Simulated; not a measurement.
**NiPbF6 (distorted structure): how the settings move a single-point run**

How sensitive is a single-point run of NiPbF6 (distorted structure) to its settings? A reference run comes first, then four runs with altered input.

Computed with an electronic-structure code (reference: DFT r2SCAN, plane waves, PAW, scalar-relativistic, collinear spin, unless a step's input says otherwise).

## 1. The starting structure

The structure is triclinic, space group P1 (No. 1). Conventional cell: a = 5.101 Å, b = 5.159 Å, c = 5.384 Å, α = 93.54°, β = 117.46°, γ = 116.56°. Around Pb (site symmetry 1) lie 6 F at 1.99 to 2.32 Å. Ni (site symmetry 1) has 6 F at 1.85 to 2.09 Å as nearest neighbours. Around F (site symmetry 1) lie 1 Ni at 2.02 Å and 1 Pb at 2.32 Å. F (site symmetry 1) is surrounded by 1 Pb at 1.99 Å and 1 Ni at 2.09 Å. F (site symmetry 1) has 1 Ni at 1.85 Å and 1 Pb at 2.18 Å as nearest neighbours. F (site symmetry 1) has 1 Pb at 2.00 Å and 1 Ni at 2.03 Å as nearest neighbours. F (site symmetry 1) has 1 Pb at 2.01 Å and 1 Ni at 2.02 Å as nearest neighbours. F (site symmetry 1) has 1 Ni at 1.87 Å and 1 Pb at 2.28 Å as nearest neighbours.

Coordinates:

```cif
data_structure
_symmetry_space_group_name_H-M 'P1'
_symmetry_Int_Tables_number 1
_cell_length_a 5.1006
_cell_length_b 5.1591
_cell_length_c 5.3845
_cell_angle_alpha 93.542
_cell_angle_beta 117.464
_cell_angle_gamma 116.563
_cell_volume 105.85
loop_
_atom_site_label
_atom_site_type_symbol
_atom_site_symmetry_multiplicity
_atom_site_Wyckoff_symbol
_atom_site_fract_x
_atom_site_fract_y
_atom_site_fract_z
_atom_site_occupancy
Pb1 Pb 1 a 0.97891 0.48444 0.49922 1
Ni1 Ni 1 a 0.99035 0.00836 0.99014 1
F1 F 1 a 0.15465 0.76080 0.22363 1
F2 F 1 a 0.83180 0.07411 0.27188 1
F3 F 1 a 0.43589 0.35708 0.22335 1
F4 F 1 a 0.83990 0.25774 0.74850 1
F5 F 1 a 0.12947 0.90336 0.72096 1
F6 F 1 a 0.55393 0.63718 0.76520 1
```

## 2. Reference

input.yaml reads:

```yaml
crystal:
  lattice:
    - [2.725874, 4.654855, 0.007459]
    - [-2.429805, 4.483919, 0.083893]
    - [-0.167153, -2.999013, 4.468825]
  atoms:
    - { symbol: Pb, position: [0.51556, 0.505525, 0.500783] }
    - { symbol: Ni, position: [0.991642, 0.018012, 0.009864], spin: 1.7 }
    - { symbol: F, position: [0.239201, 0.606145, 0.776367] }
    - { symbol: F, position: [0.925891, 0.242304, 0.728122] }
    - { symbol: F, position: [0.642916, 0.921195, 0.776649] }
    - { symbol: F, position: [0.74226, 0.417844, 0.251495] }
    - { symbol: F, position: [0.096637, 0.77389, 0.279044] }
    - { symbol: F, position: [0.362825, 0.083244, 0.2348] }
kpoints:
  mp_grid: { grid: [4, 4, 4], shift: [0.5, 0.5, 0.5] }
magnetization:
  spin_polarized: true
scf:
  occupations: { method: fermi_dirac }
hamiltonian:
  pseudopotentials: { kind: paw }
  xc: r2scan
basis:
  ecutwfc: 500
output:
  forces: true
  stress: true
  eigenvalues: true
  write_density: true
  write_potential: true
  elf: true
  volumetric_format: npy
```

Started as:

```bash
$ dft run input.yaml --threads 1 --pin off --max-ram 2560MiB --backend cpu --events-out ev --progress --plain --runs-dir out
```

Standard output, shortened:

```text
Warning: RAYON_NUM_THREADS=1 ignored (pool sized by the plan → 1); use --threads N
[...]
Pseudopotentials: kind: paw
Pseudopotential: Pb, paw, valence charge 14, recommended cutoff 500 eV (meta_gga), Pb.paw
Pseudopotential: Ni, paw, valence charge 18, recommended cutoff 500 eV (meta_gga), Ni.paw
Pseudopotential: F, paw, valence charge 7, recommended cutoff 500 eV (meta_gga), F.paw
Functional definition: r2SCAN
[...]
Crystal: 8 atoms, lattice volume = 105.845 Å³
Basis set: ecut = 500 eV, 2673 PW (Γ), exchange–correlation on 160×160×160 points (64 copies of the dense FFT grid, shifted against one another)
Bands: 46, of which v1, the nominal top of the filled ones, is band 37 counted from 1 (36 counted from 0)
Symmetry: 1 space group operations
Space group: P1 (ITA 1), of the structure as read, at distance tolerance 4.7e-5 Å
Magnetic group: BNS 1.1 (UNI 1), of the structure as read, at distance tolerance 4.7e-5 Å
k-points: 32 of 64 (time reversal used)
[...]
Starting moments: Σ|m| = 1.7 μB on 1 of 8 sites
[...]
SCF iter   1: F=—  HF=-22630.560703 eV  |F-HF|=—  |Δ(HF+E_count)|=         —  Δρ=2.09e-1 (↑1.01e-1 ↓2.09e-1)  dr2=8.40e1  dr2_τ=1.02e-1  dr2_m=3.05e0  M=1.369 μB ∫|m|=1.371 μB  β_m=1.00  ethr=3.10e-3  ⟨swp⟩=6.3  Hψ=12640  notcnv=0  defer=69
[...]
spin=Collinear: Kerker preconditioning applied to the charge; magnetization (m = ρ↑ − ρ↓) channel mixes plain (no charge-response kernel on spin).
[...]
SCF iter  18: F=-22623.714997 eV  HF=-22623.714997 eV  |F-HF|=6.71e-8  |Δ(HF+E_count)|=   2.97e-7  Δρ=5.98e-6 (↑3.86e-6 ↓5.98e-6)  dr2=2.61e-8  dr2_τ=2.79e-10  dr2_m=1.44e-9  M=2.005 μB ∫|m|=2.065 μB  ethr=6.62e-11  ⟨swp⟩=16.2  Hψ=24010  notcnv=0
[...]
this state was not tested for a lower state beside it, because the mixer in use, unlike msr1, does not test its closes by its own steps (another_mixer; see scf.mixing.algorithm and scf.lower_state_search)
SCF converged after 18 iterations
Magnetization: 2.0052 μB (38.0026 up, 35.9974 down)
Absolute magnetization: 2.0627 μB (∫|ρ↑−ρ↓|, with the PAW one-centre terms)
Spin contamination: 0.0101 ħ² per cell (⟨S²⟩ above its minimum at these occupations)
[...]
Free energy (F): -22623.714997 eV
[...]
E sigma→0 (E₀):  -22623.712636 eV
Entropy (-TS):   -0.004722 eV (-0.590 meV/atom)
Fermi energy:    4.923577 eV
[...]
--- Forces (eV/Å), atoms counted from 1 ---
  atom   1  Pb    -1.43113683    -2.13183558     0.97155044
  atom   2  Ni     0.77692321     0.50274420    -0.12098266
  atom   3  F      0.32147953     1.06821406    -0.54145417
  atom   4  F      0.83752682    -0.67024978     1.13280104
  atom   5  F     -0.38998155    -1.21239683    -0.84108773
  atom   6  F      0.72545278     0.90515554    -0.98750501
  atom   7  F     -0.70848418     0.09575711    -0.63319238
  atom   8  F     -0.13177118     1.44260739     1.01987233
[...]
--- Stress (GPa, compression-positive) ---
        4.140796       0.678157       6.609054
        0.676219      -3.758495      -0.124642
        6.608914      -0.124168       3.145988
  P = ⅓ Tr σ = 1.1761 GPa (11.761 kbar)
--- Band table (eV; the first three rows and the last of 64) ---
[...]
```

Run time: 3.1 min. Hardware: 1 thread of Arm Neoverse V2, shared host; peak memory 0.76 GiB.

## 3. Changing settings: occupations.method methfessel_paxton, occupations.width 0.005, dispersion d3bj

input.yaml, as its differences from that of step 2:

```diff
@@ -19,3 +19,3 @@
 scf:
-  occupations: { method: fermi_dirac }
+  occupations: { method: methfessel_paxton, width: 0.005 }
 hamiltonian:
@@ -23,2 +23,3 @@
   xc: r2scan
+  dispersion: d3bj
 basis:
@@ -29,5 +30 @@
   eigenvalues: true
-  write_density: true
-  write_potential: true
-  elf: true
-  volumetric_format: npy
```

Started as:

```bash
$ dft run input.yaml --threads 1 --pin off --max-ram 2560MiB --backend cpu --events-out ev --progress --plain --runs-dir out
```

Standard output, shortened:

```text
Warning: the engine holds no damping parameters fitted to this dispersion correction and functional, so the run takes those fitted to r2scan beside the three-body term, which d3bj leaves out (hamiltonian.dispersion, under Limitations)
Warning: RAYON_NUM_THREADS=1 ignored (pool sized by the plan → 1); use --threads N
[...]
[... 5 set-up lines as earlier in the session ...]
[...]
Crystal: 8 atoms, lattice volume = 105.845 Å³
Basis set: ecut = 500 eV, 2673 PW (Γ), exchange–correlation on 160×160×160 points (64 copies of the dense FFT grid, shifted against one another)
Bands: 46, of which v1, the nominal top of the filled ones, is band 37 counted from 1 (36 counted from 0)
[... 1 set-up line as earlier in the session ...]
[...]
Free energy (F): -22624.154549 eV
[...]
E sigma→0 (E₀):  -22624.154549 eV
Fermi energy:    4.780986 eV
Step filling:    the computed levels leave a gap of 0.7771 eV = 155.4 smearing widths at the electron count; against every level under it full and every level over it empty, smearing changes F+E_penalty+E_count by +0.00e0 meV and its σ→0 estimate by +0.00e0 meV
[...]
--- Forces (eV/Å), atoms counted from 1 ---
  atom   1  Pb    -1.43120359    -2.13131410     0.97127968
  atom   2  Ni     0.77543644     0.50267761    -0.12038117
  atom   3  F      0.32766304     1.07241834    -0.54639916
  atom   4  F      0.83054872    -0.66822265     1.12766317
  atom   5  F     -0.39015962    -1.22030515    -0.84611888
  atom   6  F      0.71981664     0.90079291    -0.98254567
  atom   7  F     -0.70102983     0.09350421    -0.62803543
  atom   8  F     -0.13108119     1.45043634     1.02454839
[...]
--- Stress (GPa, compression-positive) ---
        3.460853       0.674462       6.605758
        0.672934      -4.447388      -0.130635
        6.605509      -0.130102       2.473902
  P = ⅓ Tr σ = 0.4958 GPa (4.958 kbar)
--- Band table (eV; the first three rows and the last of 64) ---
[...]
```

Wall time 3 min (1 thread of Arm Neoverse V2, shared host); peak memory 0.77 GiB.

The energy moves by -55.2 meV/atom, nearly all of it the dispersion term itself (-55.1 meV/atom); that offset belongs to the model and is no gain or loss of stability; the pressure goes from 1.2 to 0.5 GPa. The damping parameters are borrowed, as the log notes.

## 4. Changing settings: mixing.algorithm broyden, mixing.beta 0.3, mixing.ndim 4

input.yaml, as its differences from that of step 2:

```diff
@@ -20,2 +20,3 @@
   occupations: { method: fermi_dirac }
+  mixing: { algorithm: broyden, beta: 0.3, ndim: 4 }
 hamiltonian:
@@ -29,5 +30 @@
   eigenvalues: true
-  write_density: true
-  write_potential: true
-  elf: true
-  volumetric_format: npy
```

Started as:

```bash
$ dft run input.yaml --threads 1 --pin off --max-ram 2560MiB --backend cpu --events-out ev --progress --plain --runs-dir out
```

Standard output, shortened:

```text
Warning: RAYON_NUM_THREADS=1 ignored (pool sized by the plan → 1); use --threads N
[...]
[... 5 set-up lines as earlier in the session ...]
[...]
Crystal: 8 atoms, lattice volume = 105.845 Å³
Basis set: ecut = 500 eV, 2673 PW (Γ), exchange–correlation on 160×160×160 points (64 copies of the dense FFT grid, shifted against one another)
Bands: 46, of which v1, the nominal top of the filled ones, is band 37 counted from 1 (36 counted from 0)
[... 2 set-up lines as earlier in the session ...]
[...]
Spin contamination: 0.0101 ħ² per cell (⟨S²⟩ above its minimum at these occupations)
[...]
Free energy (F): -22623.714998 eV
[...]
E sigma→0 (E₀):  -22623.712638 eV
Entropy (-TS):   -0.004718 eV (-0.590 meV/atom)
Fermi energy:    4.923499 eV
[...]
--- Forces (eV/Å), atoms counted from 1 ---
  atom   1  Pb    -1.43113196    -2.13184865     0.97155388
  atom   2  Ni     0.77689859     0.50266448    -0.12097645
  atom   3  F      0.32147123     1.06828011    -0.54144393
  atom   4  F      0.83747726    -0.67028889     1.13278046
  atom   5  F     -0.38989642    -1.21240239    -0.84107182
  atom   6  F      0.72547498     0.90511626    -0.98753240
  atom   7  F     -0.70844603     0.09582612    -0.63319042
  atom   8  F     -0.13184825     1.44265165     1.01988271
[...]
--- Stress (GPa, compression-positive) ---
        4.141090       0.677551       6.608972
        0.676785      -3.758033      -0.124487
        6.609072      -0.124182       3.146436
  P = ⅓ Tr σ = 1.1765 GPa (11.765 kbar)
--- Band table (eV; the first three rows and the last of 64) ---
[...]
```

Run time: 2.9 min. Hardware: 1 thread of Arm Neoverse V2, shared host; peak memory 0.75 GiB.

With the changed mixing the energy agrees within 0.5 meV/atom.

## 5. The same system, input altered

input.yaml, as its differences from that of step 2:

```diff
@@ -15,3 +15,3 @@
 kpoints:
-  mp_grid: { grid: [4, 4, 4], shift: [0.5, 0.5, 0.5] }
+  mp_grid: { grid: [1, 1, 1], shift: [0.5, 0.5, 0.5] }
 magnetization:
@@ -19,3 +19,3 @@
 scf:
-  occupations: { method: fermi_dirac }
+  occupations: { method: tetrahedron_uncorrected }
 hamiltonian:
@@ -29,5 +29 @@
   eigenvalues: true
-  write_density: true
-  write_potential: true
-  elf: true
-  volumetric_format: npy
```

Started as:

```bash
$ dft run input.yaml --threads 1 --pin off --max-ram 2560MiB --backend cpu --events-out ev --progress --plain --runs-dir out
```

Standard output, shortened:

```text
Warning: scf.occupations.method: one k-point leaves the tetrahedra no width, so the bands are filled by fermi_dirac at 0.0002 eV. In a gap the Fermi level, from which typed energy windows count, stands in the middle, and a product that sums over its own mesh keeps the tetrahedra and [...]
Warning: RAYON_NUM_THREADS=1 ignored (pool sized by the plan → 1); use --threads N
[...]
[... 5 set-up lines as earlier in the session ...]
[...]
Crystal: 8 atoms, lattice volume = 105.845 Å³
Basis set: ecut = 500 eV, 2673 PW (Γ), exchange–correlation on 160×160×160 points (64 copies of the dense FFT grid, shifted against one another)
Bands: 46, of which v1, the nominal top of the filled ones, is band 37 counted from 1 (36 counted from 0)
[... 1 set-up line as earlier in the session ...]
[...]
SCF converged after 17 iterations
Magnetization: 2.0000 μB (38.0000 up, 36.0000 down)
Absolute magnetization: 2.0578 μB (∫|ρ↑−ρ↓|, with the PAW one-centre terms)
Spin contamination: 0.0021 ħ² per cell (⟨S²⟩ above its minimum at these occupations)
[...]
Free energy (F): -22623.346757 eV
[...]
E sigma→0 (E₀):  -22623.346757 eV
Fermi energy:    5.281842 eV
[...]
--- Forces (eV/Å), atoms counted from 1 ---
  atom   1  Pb    -1.45362827    -2.06148333     0.90716399
  atom   2  Ni     0.60781746     0.50933593    -0.10429134
  atom   3  F      0.22378452     1.01736325    -0.67015052
  atom   4  F      0.11516618    -0.40721189     0.74011208
  atom   5  F     -0.52412922    -1.64653065    -1.25016843
  atom   6  F      0.75598747     0.95701898    -0.72848507
  atom   7  F      0.16979944    -0.15179793    -0.23895434
  atom   8  F      0.10520899     1.78330826     1.34477012
[...]
--- Stress (GPa, compression-positive) ---
        2.823307       0.374492       6.580747
        0.375584      -3.026307       1.062542
        6.579344       1.064395       4.416362
  P = ⅓ Tr σ = 1.4045 GPa (14.045 kbar)
--- Band table (eV) ---
[...]
```

Wall time 30 s (1 thread of Arm Neoverse V2, shared host); peak memory 0.62 GiB.

## 6. Checking the result

The program finished normally, with warnings (stability check not made, tetrahedra set aside). Its log warns: «scf.occupations.method: one k-point leaves the tetrahedra no width, so the bands are filled by fermi_dirac at 0.0002 eV. In a gap the Fermi level ...»

The suspect setting: kpoints.mp_grid.grid is [1, 1, 1]. Band dispersion is ignored when only one k-point is used.

The way back: set kpoints.mp_grid.grid to [4, 4, 4].

Changing the k-point mesh and smearing moves the energy by +45.7 meV/atom (σ→0 values), and the largest force goes from 2.75 to 2.68 eV/Å. More than one kind of setting changed, and this run alone doesn't tell their shares apart.

## 7. Variant: chi_scale 0.3

input.yaml, as its differences from that of step 2:

```diff
@@ -20,2 +20,3 @@
   occupations: { method: fermi_dirac }
+  initial_density: { chi_scale: 0.3 }
 hamiltonian:
@@ -29,5 +30 @@
   eigenvalues: true
-  write_density: true
-  write_potential: true
-  elf: true
-  volumetric_format: npy
```

Started as:

```bash
$ dft run input.yaml --threads 1 --pin off --max-ram 2560MiB --backend cpu --events-out ev --progress --plain --runs-dir out
```

Standard output, shortened:

```text
Warning: RAYON_NUM_THREADS=1 ignored (pool sized by the plan → 1); use --threads N
[...]
[... 5 set-up lines as earlier in the session ...]
[...]
Crystal: 8 atoms, lattice volume = 105.845 Å³
Basis set: ecut = 500 eV, 2673 PW (Γ), exchange–correlation on 160×160×160 points (64 copies of the dense FFT grid, shifted against one another)
Bands: 46, of which v1, the nominal top of the filled ones, is band 37 counted from 1 (36 counted from 0)
[... 2 set-up lines as earlier in the session ...]
[...]
Spin contamination: 0.0101 ħ² per cell (⟨S²⟩ above its minimum at these occupations)
[...]
Free energy (F): -22623.714998 eV
[...]
E sigma→0 (E₀):  -22623.712639 eV
Entropy (-TS):   -0.004718 eV (-0.590 meV/atom)
Fermi energy:    4.923469 eV
[...]
--- Forces (eV/Å), atoms counted from 1 ---
  atom   1  Pb    -1.43114337    -2.13183114     0.97156472
  atom   2  Ni     0.77692829     0.50261258    -0.12101169
  atom   3  F      0.32141761     1.06837342    -0.54144070
  atom   4  F      0.83741468    -0.67038190     1.13276817
  atom   5  F     -0.38980335    -1.21240636    -0.84103979
  atom   6  F      0.72549780     0.90509013    -0.98753857
  atom   7  F     -0.70841437     0.09586529    -0.63319972
  atom   8  F     -0.13188013     1.44268309     1.01986835
[...]
--- Stress (GPa, compression-positive) ---
        4.141194       0.677136       6.609013
        0.677089      -3.757881      -0.124525
        6.609000      -0.124407       3.146618
  P = ⅓ Tr σ = 1.1766 GPa (11.766 kbar)
--- Band table (eV; the first three rows and the last of 64) ---
[...]
```

It took 3.7 min on 1 thread of Arm Neoverse V2, shared host; peak memory 0.77 GiB.

Same state: the changed start leaves the energy within 0.5 meV/atom.

## 8. Side by side

```
                                                                              run     ending                                          energy change  pressure (GPa)  abs. moment (μB)  force (eV/Å)  cycles     time
                                                                        reference  converged                                                      0             1.2              2.06          2.75      18  3.1 min
1: occupations.method methfessel_paxton, occupations.width 0.005, dispersion d3bj  converged  -55.2 meV/atom (σ→0) (offset of the dispersion model)             0.5              2.06          2.74      19    3 min
                      2: mixing.algorithm broyden, mixing.beta 0.3, mixing.ndim 4  converged                                           0.0 meV/atom             1.2              2.06          2.75      19  2.9 min
            3: mp_grid.grid [1, 1, 1], occupations.method tetrahedron_uncorrected  converged                                   +45.7 meV/atom (σ→0)             1.4              2.06          2.68      17     30 s
                                                                 4: chi_scale 0.3  converged                                           0.0 meV/atom             1.2              2.06          2.75      24  3.7 min
```

Times don't compare one to one where runs were asked for different outputs or read a saved state (see the inputs); cycles may leave out searches for a lower state.

Residual by cycle in the longest SCF loop of each run; runs are numbered as in the table. The quantity is the density residual dr2, in eV.

```
cycle  reference   run 1   run 2   run 3    run 4
    1         84    81.9      84    88.1      523
    3       2.97     2.8    2.97    2.12     57.5
    5       0.16   0.129    0.16  0.0806     10.4
    7     0.0438  0.0495  0.0438  0.0252     1.47
    9     5.6e-4  6.0e-4  5.6e-4  3.8e-4     0.35
   11     7.5e-5  8.1e-5  7.5e-5  3.2e-5   0.0478
   14     1.1e-6  3.2e-6  1.3e-6  4.1e-7  0.00339
   16     1.0e-7  1.6e-7  1.2e-7  4.0e-8   1.1e-4
   18     2.6e-8  3.8e-8  2.2e-8       -   9.2e-6
   20          -       -       -       -   7.8e-7
   22          -       -       -       -   1.4e-7
   24          -       -       -       -   2.2e-8
```

What this shows: Of the variants the dearest is «chi_scale 0.3» (3.7 min), the cheapest «mp_grid.grid [1, 1, 1], occupations.method tetrahedron_uncorrected» (30 s), on a shared host.

The reference is no final answer either: its magnetic state comes from one start and may not be the lowest; the cell is far from equilibrium (forces up to 2.7 eV/Å), so its values aren't those of the relaxed material; the structure is made up and not relaxed.
